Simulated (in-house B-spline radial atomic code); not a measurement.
# Ar³⁺: binding energies from hole states

How much more does a second hole in Ar³⁺ cost because of the first?

Method: Dirac-Hartree-Fock, average of configuration, Fermi nucleus, basis-set limit. Code: in-house B-spline radial atomic code version 1.

## Step 1: What is computed

```
element       : argon (Z = 18)
charge        : +3
electrons     : 15
configuration : [Ne] 3s2 3p3
Hamiltonian   : Dirac-Coulomb
nucleus       : Fermi, rms radius 3.427 fm
```

Outer shells as boxes (Hund's rule):

[Ne] 3s2 3p3
```
[Ne] core
3s [↑↓]
3p [↑ ][↑ ][↑ ]
```

The boxes draw the filling by Hund's rule, which heavy ions in jj coupling don't follow; these runs average over all states of the configuration.

Input settings:

```ini
Z = 18
electrons = 15.0
configuration = [Ne] 3s2 3p3
hamiltonian = dirac
method = hf
spin_polarised = False
nucleus = fermi
rms_radius = 3.4274
mass_number = 40
atomic_mass = 39.96238312204
speed_of_light = 137.035999084
```

This reference run was done before. Its total energy is -525.613929 hartree, and its levels are (the highest eight at most):

```tsv
orbital	occupation	energy (eV)	<r> (bohr)
1s1/2	2	-3291.35	0.08561
2s1/2	2	-385.91	0.4090
2p1/2	2	-310.14	0.3727
2p3/2	4	-307.83	0.3750
3s1/2	2	-74.113	1.298
3p1/2	1	-57.309	1.401
3p3/2	2	-57.061	1.406
```

Single holes known from earlier runs (ΔSCF): 1s 3263.94 eV, 2s 379.30 eV, 2p1/2 301.53 eV, 2p3/2 300.05 eV, 3s 73.412 eV, 3p 56.542 eV.

## Step 2: The 2p1/2 and 3s holes

In configurations, a minus sign after the shell means j = l − 1/2 and a plus sign j = l + 1/2; the count of electrons follows.

Changes to the settings of step 1:

```diff
@@ -1,4 +1,4 @@
 Z = 18
-electrons = 15.0
-configuration = [Ne] 3s2 3p3
+electrons = 13.0
+configuration = 1s2 2s2 2p-1 2p+4 3s1 3p3
 hamiltonian = dirac
```

Main fields of the result record, rounded:

```text
status: converged
scf [iteration, energy, orbital gradient]:
  - [1, -506.677826954, 0.749]
  - [2, -510.825322925, 0.259]
  - [3, -511.00490248, 0.0806]
  - [4, -511.028210341, 0.033]
  - [5, -511.032993283, 0.00425]
  - [6, -511.033205678, 0.00298]
  - [7, -511.033224031, 0.000887]
  - [8, -511.033226286, 0.000172]
  - [9, -511.033226378, 2.68e-05]
  - [10, -511.033226385, 4.44e-06]
  - [11, -511.033226385, 4.41e-07]
  - [12, -511.033226385, 1.59e-07]
energy [hartree]: {"total": -511.033226385, "kinetic": 514.651417619, "nuclear": -1170.29577377, "coulomb": 168.937435994, "exact_exchange": -24.3263062301}
breit [hartree]: {"gaunt": 0.1337579, "retardation": -0.01008219, "frequency_dependence": -0.0001554903}
qed [hartree]: {"self_energy": 0.09378834, "uehling": -0.00652383, "wichmann_kroll": 1.95552e-05}
recoil [hartree]: 0.005847692
total_with_corrections [hartree]: -510.816574426
orbitals [hartree, bohr; first row names the columns]:
  - ["name", "occ", "eps", "<r>"]
  - ["1s1/2", 2.0, -124.22891, 0.085523]
  - ["2s1/2", 2.0, -16.581903, 0.4019]
  - ["2p1/2", 1.0, -13.747197, 0.35145]
  - ["2p3/2", 4.0, -13.96841, 0.36305]
  - ["3s1/2", 1.0, -4.235617, 1.1751]
  - ["3p1/2", 1.0, -3.9700889, 1.2324]
  - ["3p3/2", 2.0, -3.4869621, 1.2305]
sum_r [bohr^k]: {"-1": 65.01647, "1": 7.647116, "2": 7.991416}
energy_minus_base [hartree]: 14.5807029
energy_minus_base_with_corrections [hartree]: 14.5727342
```

Wall time 0.71 s (1 thread, shared host).

energy_minus_base is the energy less that of the reference run.

## Step 3: The 2p3/2 and 3s holes

Changes to the settings of step 2:

```diff
@@ -2,3 +2,3 @@
 electrons = 13.0
-configuration = 1s2 2s2 2p-1 2p+4 3s1 3p3
+configuration = 1s2 2s2 2p-2 2p+3 3s1 3p3
 hamiltonian = dirac
```

Main fields:

```text
status: converged
scf [iteration, energy, orbital gradient]:
  - [1, -506.780676064, 0.749]
  - [2, -510.92426823, 0.139]
  - [3, -511.058921099, 0.0564]
  - [4, -511.081225877, 0.0233]
  - [5, -511.085652356, 0.00425]
  - [6, -511.08578958, 0.000114]
  - [7, -511.085789639, 2.74e-06]
  - [8, -511.085789639, 9.46e-08]
energy [hartree]: {"total": -511.085789639, "kinetic": 514.87097031, "nuclear": -1170.61572176, "coulomb": 169.035130066, "exact_exchange": -24.3761682578}
breit [hartree]: {"gaunt": 0.1369583, "retardation": -0.01007895, "frequency_dependence": -0.0001232224}
qed [hartree]: {"self_energy": 0.09357502, "uehling": -0.006524083, "wichmann_kroll": 1.955603e-05}
recoil [hartree]: 0.005845776
total_with_corrections [hartree]: -510.866117264
orbitals [hartree, bohr; first row names the columns]:
  - ["name", "occ", "eps", "<r>"]
  - ["1s1/2", 2.0, -124.21466, 0.085526]
  - ["2s1/2", 2.0, -16.582261, 0.40193]
  - ["2p1/2", 2.0, -14.057724, 0.36106]
  - ["2p3/2", 3.0, -14.009224, 0.36018]
  - ["3s1/2", 1.0, -4.2375639, 1.1751]
  - ["3p1/2", 1.0, -3.5010406, 1.226]
  - ["3p3/2", 2.0, -3.4756339, 1.2381]
sum_r [bohr^k]: {"-1": 65.03424, "1": 7.654763, "2": 8.017535}
energy_minus_base [hartree]: 14.5281396
energy_minus_base_with_corrections [hartree]: 14.5231913
```

Run time: 0.5 s. Hardware: 1 thread, shared host.

## Step 4: The 1s and 3s holes

Changes to the settings of step 3:

```diff
@@ -2,3 +2,3 @@
 electrons = 13.0
-configuration = 1s2 2s2 2p-2 2p+3 3s1 3p3
+configuration = 1s1 2s2 2p6 3s1 3p3
 hamiltonian = dirac
```

Main fields:

```text
status: converged
scf [iteration, energy, orbital gradient]:
  - [1, -395.016852003, 1.15]
  - [2, -401.738088024, 0.545]
  - [3, -402.077200302, 0.151]
  - [4, -402.125436059, 0.0497]
  - [5, -402.133800484, 0.0118]
  - [6, -402.134206342, 0.00799]
  - [7, -402.134206782, 0.00727]
  - [8, -402.134209163, 0.00032]
  - [9, -402.134209185, 0.000206]
  - [10, -402.134209196, 1.53e-05]
  - [11, -402.134209196, 5.99e-07]
  - [12, -402.134209196, 1.47e-07]
energy [hartree]: {"total": -402.134209196, "kinetic": 404.845805333, "nuclear": -940.753378951, "coulomb": 150.488501028, "exact_exchange": -16.7151366056}
breit [hartree]: {"gaunt": 0.05150591, "retardation": -0.00659601, "frequency_dependence": -8.920361e-05}
qed [hartree]: {"self_energy": 0.05332057, "uehling": -0.003683606, "wichmann_kroll": 1.104149e-05}
recoil [hartree]: 0.004741597
total_with_corrections [hartree]: -402.034998894
orbitals [hartree, bohr; first row names the columns]:
  - ["name", "occ", "eps", "<r>"]
  - ["1s1/2", 1.0, -130.62023, 0.086617]
  - ["2s1/2", 2.0, -17.200189, 0.39285]
  - ["2p1/2", 2.0, -14.745891, 0.34796]
  - ["2p3/2", 4.0, -14.640616, 0.35019]
  - ["3s1/2", 1.0, -4.6312126, 1.1534]
  - ["3p1/2", 1.0, -3.56075, 1.2038]
  - ["3p3/2", 2.0, -3.5470114, 1.2083]
sum_r [bohr^k]: {"-1": 52.2641, "1": 7.742781, "2": 7.829853}
energy_minus_base [hartree]: 123.47972
energy_minus_base_with_corrections [hartree]: 123.35431
```

Wall time 0.71 s (1 thread, shared host).

## Step 5: The 3s and 3s holes

Changes to the settings of step 4:

```diff
@@ -2,3 +2,3 @@
 electrons = 13.0
-configuration = 1s1 2s2 2p6 3s1 3p3
+configuration = 1s2 2s2 2p6 3p3
 hamiltonian = dirac
```

Main fields:

```text
status: converged
scf [iteration, energy, orbital gradient]:
  - [1, -516.30957242, 0.612]
  - [2, -519.398630876, 0.14]
  - [3, -519.527860316, 0.0558]
  - [4, -519.548062199, 0.0222]
  - [5, -519.55168996, 0.00443]
  - [6, -519.551858114, 0.000221]
  - [7, -519.55185825, 3.85e-06]
  - [8, -519.55185825, 3.5e-07]
  - [9, -519.55185825, 3.59e-09]
energy [hartree]: {"total": -519.55185825, "kinetic": 523.26640655, "nuclear": -1198.2974116, "coulomb": 182.636902301, "exact_exchange": -27.1577554987}
breit [hartree]: {"gaunt": 0.1417086, "retardation": -0.01088901, "frequency_dependence": -0.000152181}
qed [hartree]: {"self_energy": 0.09272801, "uehling": -0.006461276, "wichmann_kroll": 1.936832e-05}
recoil [hartree]: 0.005839108
total_with_corrections [hartree]: -519.329065665
orbitals [hartree, bohr; first row names the columns]:
  - ["name", "occ", "eps", "<r>"]
  - ["1s1/2", 2.0, -122.62092, 0.085616]
  - ["2s1/2", 2.0, -15.72912, 0.40915]
  - ["2p1/2", 2.0, -12.991886, 0.37113]
  - ["2p3/2", 4.0, -12.906256, 0.37336]
  - ["3p1/2", 1.0, -3.2619681, 1.2911]
  - ["3p3/2", 2.0, -3.2509311, 1.2956]
sum_r [bohr^k]: {"-1": 66.57212, "1": 7.107489, "2": 7.222939}
energy_minus_base [hartree]: 6.06207103
energy_minus_base_with_corrections [hartree]: 6.06024291
```

Wall time 0.51 s (1 thread, shared host).

## Step 6: The 2s and 2p3/2 holes

Changes to the settings of step 5:

```diff
@@ -2,3 +2,3 @@
 electrons = 13.0
-configuration = 1s2 2s2 2p6 3p3
+configuration = 1s2 2s1 2p-2 2p+3 3s2 3p3
 hamiltonian = dirac
```

Main fields:

```text
status: converged
scf [iteration, energy, orbital gradient]:
  - [1, -493.628360402, 0.764]
  - [2, -498.891940076, 0.145]
  - [3, -499.011653668, 0.0614]
  - [4, -499.033139694, 0.0261]
  - [5, -499.038074844, 0.00443]
  - [6, -499.038157215, 0.000204]
  - [7, -499.038157555, 1.63e-05]
  - [8, -499.038157557, 1.06e-06]
  - [9, -499.038157557, 5.58e-08]
energy [hartree]: {"total": -499.038157557, "kinetic": 502.664101738, "nuclear": -1137.68296252, "coulomb": 158.082727089, "exact_exchange": -22.1020238621}
breit [hartree]: {"gaunt": 0.1328621, "retardation": -0.01005031, "frequency_dependence": -0.0001332609}
qed [hartree]: {"self_energy": 0.09062418, "uehling": -0.006326874, "wichmann_kroll": 1.896588e-05}
recoil [hartree]: 0.005640102
total_with_corrections [hartree]: -498.825522608
orbitals [hartree, bohr; first row names the columns]:
  - ["name", "occ", "eps", "<r>"]
  - ["1s1/2", 2.0, -125.59003, 0.085552]
  - ["2s1/2", 1.0, -17.599984, 0.3995]
  - ["2p1/2", 2.0, -14.906649, 0.3535]
  - ["2p3/2", 3.0, -14.855233, 0.35265]
  - ["3s1/2", 2.0, -4.3696396, 1.1404]
  - ["3p1/2", 1.0, -3.738276, 1.1719]
  - ["3p3/2", 2.0, -3.7104235, 1.1833]
sum_r [bohr^k]: {"-1": 63.20465, "1": 8.154884, "2": 8.741651}
energy_minus_base [hartree]: 26.5757717
energy_minus_base_with_corrections [hartree]: 26.563786
```

It took 0.55 s on 1 thread, shared host.

## Step 7: The 1s and 2p3/2 holes

Changes to the settings of step 6:

```diff
@@ -2,3 +2,3 @@
 electrons = 13.0
-configuration = 1s2 2s1 2p-2 2p+3 3s2 3p3
+configuration = 1s1 2s2 2p-2 2p+3 3s2 3p3
 hamiltonian = dirac
```

Main fields:

```text
status: converged
scf [iteration, energy, orbital gradient]:
  - [1, -383.677838169, 0.91]
  - [2, -391.860010971, 0.211]
  - [3, -392.103020239, 0.0883]
  - [4, -392.144595276, 0.0372]
  - [5, -392.153538628, 0.00565]
  - [6, -392.153734234, 0.00018]
  - [7, -392.153734503, 1.22e-05]
  - [8, -392.153734505, 1.35e-06]
  - [9, -392.153734505, 3.57e-08]
energy [hartree]: {"total": -392.153734505, "kinetic": 394.945699521, "nuclear": -910.87807074, "coulomb": 138.349965832, "exact_exchange": -14.5713291177}
breit [hartree]: {"gaunt": 0.0468282, "retardation": -0.006125237, "frequency_dependence": -7.645786e-05}
qed [hartree]: {"self_energy": 0.05429163, "uehling": -0.003753072, "wichmann_kroll": 1.124903e-05}
recoil [hartree]: 0.004672813
total_with_corrections [hartree]: -392.057885382
orbitals [hartree, bohr; first row names the columns]:
  - ["name", "occ", "eps", "<r>"]
  - ["1s1/2", 1.0, -132.642, 0.084674]
  - ["2s1/2", 2.0, -18.097569, 0.38495]
  - ["2p1/2", 2.0, -15.887269, 0.3392]
  - ["2p3/2", 3.0, -15.820962, 0.33871]
  - ["3s1/2", 2.0, -4.4531775, 1.1233]
  - ["3p1/2", 1.0, -3.8176311, 1.1466]
  - ["3p3/2", 2.0, -3.7882745, 1.1578]
sum_r [bohr^k]: {"-1": 50.60436, "1": 8.258015, "2": 8.531324}
energy_minus_base [hartree]: 133.460195
energy_minus_base_with_corrections [hartree]: 133.331423
```

Run time: 0.55 s. Hardware: 1 thread, shared host.

## Step 8: The 1s and 1s holes

Changes to the settings of step 7:

```diff
@@ -2,3 +2,3 @@
 electrons = 13.0
-configuration = 1s1 2s2 2p-2 2p+3 3s2 3p3
+configuration = 2s2 2p6 3s2 3p3
 hamiltonian = dirac
```

Main fields:

```text
status: converged
scf [iteration, energy, orbital gradient]:
  - [1, -264.137838267, 1.05]
  - [2, -275.918174571, 0.284]
  - [3, -276.434062677, 0.112]
  - [4, -276.516176505, 0.0448]
  - [5, -276.531750535, 0.00868]
  - [6, -276.5323168, 0.000186]
  - [7, -276.532317157, 1.19e-05]
  - [8, -276.532317158, 1.5e-06]
  - [9, -276.532317158, 6.04e-08]
energy [hartree]: {"total": -276.532317158, "kinetic": 278.147352464, "nuclear": -673.945594578, "coulomb": 137.111506286, "exact_exchange": -17.8455813301}
breit [hartree]: {"gaunt": 0.02426612, "retardation": -0.0003502717, "frequency_dependence": -2.534075e-07}
qed [hartree]: {"self_energy": 0.01101913, "uehling": -0.0006990201, "wichmann_kroll": 2.095982e-06}
recoil [hartree]: 0.003711268
total_with_corrections [hartree]: -276.494368083
orbitals [hartree, bohr; first row names the columns]:
  - ["name", "occ", "eps", "<r>"]
  - ["2s1/2", 2.0, -18.718204, 0.37694]
  - ["2p1/2", 2.0, -16.620141, 0.32783]
  - ["2p3/2", 4.0, -16.49254, 0.33005]
  - ["3s1/2", 2.0, -4.5062347, 1.1094]
  - ["3p1/2", 1.0, -3.8802671, 1.1272]
  - ["3p3/2", 2.0, -3.8634032, 1.1317]
sum_r [bohr^k]: {"-1": 37.44143, "1": 8.339079, "2": 8.354781}
energy_minus_base [hartree]: 249.081612
energy_minus_base_with_corrections [hartree]: 248.89494
```

Wall time 0.51 s (1 thread, shared host).

## Step 9: The 1s and 3p holes

Changes to the settings of step 8:

```diff
@@ -2,3 +2,3 @@
 electrons = 13.0
-configuration = 2s2 2p6 3s2 3p3
+configuration = 1s1 2s2 2p6 3s2 3p2
 hamiltonian = dirac
```

Main fields:

```text
status: converged
scf [iteration, energy, orbital gradient]:
  - [1, -395.65203633, 0.792]
  - [2, -402.424256816, 0.226]
  - [3, -402.705599048, 0.09]
  - [4, -402.750905149, 0.0359]
  - [5, -402.759260191, 0.00711]
  - [6, -402.759616137, 0.000153]
  - [7, -402.759616327, 9.87e-06]
  - [8, -402.759616328, 1.39e-06]
  - [9, -402.759616328, 3.71e-08]
energy [hartree]: {"total": -402.759616328, "kinetic": 405.49869873, "nuclear": -942.180835706, "coulomb": 151.180288433, "exact_exchange": -17.2577677849}
breit [hartree]: {"gaunt": 0.05166663, "retardation": -0.006532862, "frequency_dependence": -9.308708e-05}
qed [hartree]: {"self_energy": 0.05395742, "uehling": -0.003723228, "wichmann_kroll": 1.115998e-05}
recoil [hartree]: 0.004763571
total_with_corrections [hartree]: -402.659566726
orbitals [hartree, bohr; first row names the columns]:
  - ["name", "occ", "eps", "<r>"]
  - ["1s1/2", 1.0, -130.92443, 0.084747]
  - ["2s1/2", 2.0, -17.204766, 0.39112]
  - ["2p1/2", 2.0, -14.725047, 0.34802]
  - ["2p3/2", 4.0, -14.619747, 0.35026]
  - ["3s1/2", 2.0, -4.192017, 1.1653]
  - ["3p1/2", 0.66667, -3.6040069, 1.2014]
  - ["3p3/2", 1.3333, -3.5905084, 1.2057]
sum_r [bohr^k]: {"-1": 52.3434, "1": 7.70311, "2": 7.701849}
energy_minus_base [hartree]: 122.854313
energy_minus_base_with_corrections [hartree]: 122.729742
```

Run time: 0.54 s. Hardware: 1 thread, shared host.

## Step 10: The 1s and 2s holes

Changes to the settings of step 9:

```diff
@@ -2,3 +2,3 @@
 electrons = 13.0
-configuration = 1s1 2s2 2p6 3s2 3p2
+configuration = 1s1 2s1 2p6 3s2 3p3
 hamiltonian = dirac
```

Main fields:

```text
status: converged
scf [iteration, energy, orbital gradient]:
  - [1, -381.07837602, 3.52]
  - [2, -389.458605365, 0.94]
  - [3, -389.600475282, 0.272]
  - [4, -389.648731055, 0.106]
  - [5, -389.660365029, 0.0203]
  - [6, -389.660898527, 0.0185]
  - [7, -389.660929658, 0.00289]
  - [8, -389.660939287, 0.000725]
  - [9, -389.660939341, 0.000282]
  - [10, -389.660939372, 5.17e-05]
  - [11, -389.660939373, 1.49e-05]
  - [12, -389.660939373, 2.17e-06]
  - [13, -389.660939373, 7.71e-07]
  - [14, -389.660939373, 9.95e-08]
energy [hartree]: {"total": -389.660939373, "kinetic": 392.201160282, "nuclear": -907.185965118, "coulomb": 139.520029268, "exact_exchange": -14.1961638043}
breit [hartree]: {"gaunt": 0.04587183, "retardation": -0.006614864, "frequency_dependence": -7.937098e-05}
qed [hartree]: {"self_energy": 0.04994897, "uehling": -0.003470334, "wichmann_kroll": 1.04033e-05}
recoil [hartree]: 0.004551433
total_with_corrections [hartree]: -389.570721299
orbitals [hartree, bohr; first row names the columns]:
  - ["name", "occ", "eps", "<r>"]
  - ["1s1/2", 1.0, -128.70238, 0.08411]
  - ["2s1/2", 1.0, -22.1307, 0.39038]
  - ["2p1/2", 2.0, -15.61771, 0.34107]
  - ["2p3/2", 4.0, -15.508233, 0.34323]
  - ["3s1/2", 2.0, -4.4283166, 1.125]
  - ["3p1/2", 1.0, -3.8031784, 1.1511]
  - ["3p3/2", 2.0, -3.7879147, 1.1553]
sum_r [bohr^k]: {"-1": 50.39924, "1": 8.241306, "2": 8.554351}
energy_minus_base [hartree]: 135.95299
energy_minus_base_with_corrections [hartree]: 135.818587
```

Wall time 0.82 s (1 thread, shared host).

## Step 11: Results

| two holes | ΔSCF (eV) | less the two single holes (eV) |
| --- | --- | --- |
| 2p1/2 and 3s | 396.76 | 21.82 |
| 2p3/2 and 3s | 395.33 | 21.87 |
| 1s and 3s | 3360.05 | 22.70 |
| 3s and 3s | 164.96 | 18.13 |
| 2s and 2p3/2 | 723.16 | 43.82 |
| 1s and 2p3/2 | 3631.64 | 67.65 |
| 1s and 1s | 6777.86 | 249.97 |
| 1s and 3p | 3343.04 | 22.55 |
| 1s and 2s | 3699.47 | 56.23 |

**Reading.** Two holes cost more than the sum of each, because the second electron leaves a more charged ion. The excess runs from 18.1 eV (3s and 3s) to 250.0 eV (1s and 1s); it tends to be largest where both holes are compact. Two partly filled shells share a symmetry and can mix in the average, which may lower the energy, in these hole states: 2p1/2 and 3s; 2p3/2 and 3s; 1s and 3s; 2s and 2p3/2; 1s and 2p3/2; 1s and 2s; 2p1/2; 2p3/2. Values are for the free ion, measured from the vacuum level.
